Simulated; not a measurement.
**LuBi2ClO4 (element-swapped structure): how the settings move a single-point run**

How sensitive is a single-point run of LuBi2ClO4 (element-swapped structure) to its settings? A reference run comes first, then four runs with altered input.

Method: reference: DFT r2SCAN, plane waves, PAW, scalar-relativistic, no spin polarisation.

## 1. The system as given

It takes space group P4/mmm (No. 123, tetragonal). Conventional cell: a = 3.846 Å, b = 3.846 Å, c = 9.131 Å, α = 90.00°, β = 90.00°, γ = 90.00°. Lu (site symmetry 4/mmm) has 8 O at 2.34 Å as nearest neighbours. Bi (site symmetry 4mm) is surrounded by 4 O at 2.23 Å. O (site symmetry 2mm) is surrounded by 2 Bi at 2.23 Å and 2 Lu at 2.34 Å. Cl (site symmetry 4/mmm) has 8 Bi at 3.43 Å as nearest neighbours.

As a file:

```
CELL_PARAMETERS angstrom
3.84558 0.00000 0.00000
0.00000 3.84558 0.00000
0.00000 0.00000 9.13135
ATOMIC_POSITIONS crystal
Lu 0.00000 0.00000 0.00000
Bi 0.50000 0.50000 0.72930
Bi 0.50000 0.50000 0.27070
O 0.50000 0.00000 0.85400
O 0.00000 0.50000 0.85400
O 0.50000 0.00000 0.14600
O 0.00000 0.50000 0.14600
Cl 0.00000 0.00000 0.50000
```

## 2. Reference

input.yaml reads:

```yaml
crystal:
  lattice:
    - [3.845579, 0.0, 0.0]
    - [0.0, 3.845579, 0.0]
    - [0.0, 0.0, 9.131347]
  atoms:
    - { symbol: Lu, position: [0.0, 0.0, 0.0] }
    - { symbol: Bi, position: [0.5, 0.5, 0.7293] }
    - { symbol: Bi, position: [0.5, 0.5, 0.2707] }
    - { symbol: O, position: [0.5, 0.0, 0.854] }
    - { symbol: O, position: [0.0, 0.5, 0.854] }
    - { symbol: O, position: [0.5, 0.0, 0.146] }
    - { symbol: O, position: [0.0, 0.5, 0.146] }
    - { symbol: Cl, position: [0.0, 0.0, 0.5] }
  symmetry: { tolerance: 0.0003 }
kpoints:
  mp_grid: { grid: [5, 5, 2], shift: [0, 0, 0] }
magnetization:
  spin_polarized: false
scf:
  occupations: { method: fermi_dirac }
hamiltonian:
  pseudopotentials: { kind: paw }
  xc: r2scan
basis:
  ecutwfc: 500
output:
  forces: true
  stress: true
  eigenvalues: true
```

On the command line:

```sh
> dft run input.yaml --threads 1 --pin off --max-ram 2560MiB --backend cpu --events-out ev --progress --plain --runs-dir out
```

Output, cut to the lines that bear on the results:

```text
Warning: RAYON_NUM_THREADS=1 ignored (pool sized by the plan → 1); use --threads N
[...]
Pseudopotentials: kind: paw
Pseudopotential: Lu, paw, valence charge 25, recommended cutoff 500 eV (meta_gga), Lu.paw
Pseudopotential: Bi, paw, valence charge 15, recommended cutoff 500 eV (meta_gga), Bi.paw
Pseudopotential: O, paw, valence charge 6, recommended cutoff 500 eV (meta_gga), O.paw
Pseudopotential: Cl, paw, valence charge 7, recommended cutoff 500 eV (meta_gga), Cl.paw
Functional definition: r2SCAN
[...]
Crystal: 8 atoms, lattice volume = 135.039 Å³
Basis set: ecut = 500 eV, 3373 PW (Γ), exchange–correlation on 120×120×288 points (64 copies of the dense FFT grid, shifted against one another)
Bands: 52, of which v1, the nominal top of the filled ones, is band 43 counted from 1 (42 counted from 0)
Symmetry: 16 space group operations
Space group: P4/mmm (ITA 123), of the structure as read, at distance tolerance 1.5e-3 Å
k-points: 12 of 50
[...]
SCF iter   1: F=—  HF=-42930.808391 eV  |F-HF|=—  |Δ(HF+E_count)|=         —  Δρ=8.21e-3  dr2=8.12e-2  dr2_τ=2.60e-1  ethr=1.77e-3  ⟨swp⟩=7.3  Hψ=2620  notcnv=0  defer=1
[...]
SCF iter   8: F=-42930.927617 eV  HF=-42930.927617 eV  |F-HF|=6.20e-9  |Δ(HF+E_count)|=   1.47e-7  Δρ=3.49e-6  dr2=2.62e-8  dr2_τ=1.33e-9  ethr=1.16e-10  ⟨swp⟩=9.8  Hψ=3404  notcnv=0
[...]
SCF converged after 8 iterations
Free energy (F): -42930.927617 eV
[...]
E sigma→0 (E₀):  -42930.927611 eV
Entropy (-TS):   -0.000012 eV (-0.002 meV/atom)
Fermi energy:    10.033871 eV
[...]
--- Forces (eV/Å), atoms counted from 1 ---
  atom   1  Lu    -0.00000000    -0.00000000     0.00000000
  atom   2  Bi     0.00000000     0.00000000     0.23841993
  atom   3  Bi     0.00000000     0.00000000    -0.23841993
  atom   4  O      0.00000000     0.00000000    -0.28464462
  atom   5  O      0.00000000     0.00000000    -0.28464462
  atom   6  O      0.00000000     0.00000000     0.28464462
  atom   7  O      0.00000000     0.00000000     0.28464462
  atom   8  Cl    -0.00000000    -0.00000000     0.00000000
[...]
--- Stress (GPa, compression-positive) ---
       -1.864790       0.000000       0.000000
        0.000000      -1.864790       0.000000
        0.000000       0.000000      -1.608406
  P = ⅓ Tr σ = -1.7793 GPa (-17.793 kbar)
--- Band table (eV; the first three rows and the last of 12) ---
[...]
```

Wall time 18 s (1 thread of Arm Neoverse V1, shared host); peak memory 0.71 GiB.

## 3. Changing settings: scf.algorithm direct_min

Edit input.yaml of step 2 so:

```diff
@@ -21,2 +21,3 @@
   occupations: { method: fermi_dirac }
+  algorithm: direct_min
 hamiltonian:
@@ -30 +31,5 @@
   eigenvalues: true
+  write_density: true
+  write_potential: true
+  elf: true
+  volumetric_format: npy
```

On the command line:

```sh
> dft run input.yaml --threads 1 --pin off --max-ram 2560MiB --backend cpu --events-out ev --progress --plain --runs-dir out
```

Output, cut to the lines that bear on the results:

```text
Warning: RAYON_NUM_THREADS=1 ignored (pool sized by the plan → 1); use --threads N
[...]
[... 6 set-up lines as earlier in the session ...]
[...]
Crystal: 8 atoms, lattice volume = 135.039 Å³
Basis set: ecut = 500 eV, 3373 PW (Γ), exchange–correlation on 120×120×288 points (64 copies of the dense FFT grid, shifted against one another)
Bands: 52, of which v1, the nominal top of the filled ones, is band 43 counted from 1 (42 counted from 0)
[... 1 set-up line as earlier in the session ...]
[...]
Free energy (F): -42930.927617 eV
[...]
E sigma→0 (E₀):  -42930.927611 eV
Entropy (-TS):   -0.000012 eV (-0.002 meV/atom)
Fermi energy:    10.033864 eV
[...]
--- Forces (eV/Å), atoms counted from 1 ---
  atom   1  Lu    -0.00000000     0.00000000     0.00000000
  atom   2  Bi     0.00000000     0.00000000     0.23841183
  atom   3  Bi     0.00000000     0.00000000    -0.23841183
  atom   4  O      0.00000000     0.00000000    -0.28462456
  atom   5  O      0.00000000     0.00000000    -0.28462456
  atom   6  O      0.00000000     0.00000000     0.28462456
  atom   7  O      0.00000000     0.00000000     0.28462456
  atom   8  Cl    -0.00000000     0.00000000     0.00000000
[...]
--- Stress (GPa, compression-positive) ---
       -1.864722       0.000000       0.000000
        0.000000      -1.864722       0.000000
        0.000000       0.000000      -1.608582
  P = ⅓ Tr σ = -1.7793 GPa (-17.793 kbar)
--- Band table (eV; the first three rows and the last of 12) ---
[...]
```

It took 65 s on 1 thread of Arm Neoverse V1, shared host; peak memory 0.75 GiB.

Same state: the changed solver leaves the energy within 0.5 meV/atom.

## 4. Changed: dr2_threshold 1.0e-09

Edit input.yaml of step 2 so:

```diff
@@ -21,2 +21,3 @@
   occupations: { method: fermi_dirac }
+  convergence: { dr2_threshold: 1.0e-09 }
 hamiltonian:
@@ -30 +31,5 @@
   eigenvalues: true
+  write_density: true
+  write_potential: true
+  elf: true
+  volumetric_format: npy
```

On the command line:

```sh
> dft run input.yaml --threads 1 --pin off --max-ram 2560MiB --backend cpu --events-out ev --progress --plain --runs-dir out
```

Output, cut to the lines that bear on the results:

```text
Warning: output.stress: scf.convergence.dr2_threshold = 1e-9 eV is looser than the 8e-10 eV advised for a printed stress (1e-10 eV for each atom of the cell: 8). What an SCF threshold leaves in a stress goes as its square root, and in the free energy as the threshold itself, and one [...]
Warning: RAYON_NUM_THREADS=1 ignored (pool sized by the plan → 1); use --threads N
[...]
[... 6 set-up lines as earlier in the session ...]
[...]
Crystal: 8 atoms, lattice volume = 135.039 Å³
Basis set: ecut = 500 eV, 3373 PW (Γ), exchange–correlation on 120×120×288 points (64 copies of the dense FFT grid, shifted against one another)
[...]
SCF iter  10: F=-42930.927617 eV  HF=-42930.927617 eV  |F-HF|=3.64e-11  |Δ(HF+E_count)|=  8.08e-10  Δρ=2.76e-7  dr2=8.32e-11  dr2_τ=1.19e-11  ethr=1.16e-12  ⟨swp⟩=15.1  Hψ=4647  notcnv=0
[...]
SCF converged after 10 iterations
Free energy (F): -42930.927617 eV
[...]
E sigma→0 (E₀):  -42930.927611 eV
Entropy (-TS):   -0.000012 eV (-0.002 meV/atom)
Fermi energy:    10.033860 eV
[...]
--- Forces (eV/Å), atoms counted from 1 ---
  atom   1  Lu    -0.00000000     0.00000000     0.00000000
  atom   2  Bi     0.00000000     0.00000000     0.23845522
  atom   3  Bi     0.00000000     0.00000000    -0.23845522
  atom   4  O     -0.00000000     0.00000000    -0.28465994
  atom   5  O     -0.00000000     0.00000000    -0.28465994
  atom   6  O     -0.00000000     0.00000000     0.28465994
  atom   7  O      0.00000000     0.00000000     0.28465994
  atom   8  Cl     0.00000000     0.00000000     0.00000000
[...]
--- Stress (GPa, compression-positive) ---
       -1.864673       0.000000       0.000000
        0.000000      -1.864673       0.000000
        0.000000       0.000000      -1.608444
  P = ⅓ Tr σ = -1.7793 GPa (-17.793 kbar)
--- Band table (eV; the first three rows and the last of 12) ---
[...]
```

Wall time 22 s (1 thread of Arm Neoverse V1, shared host); peak memory 0.71 GiB.

Same state: the changed convergence setting leaves the energy within 0.5 meV/atom.

(Continued in part 2 of 2.)
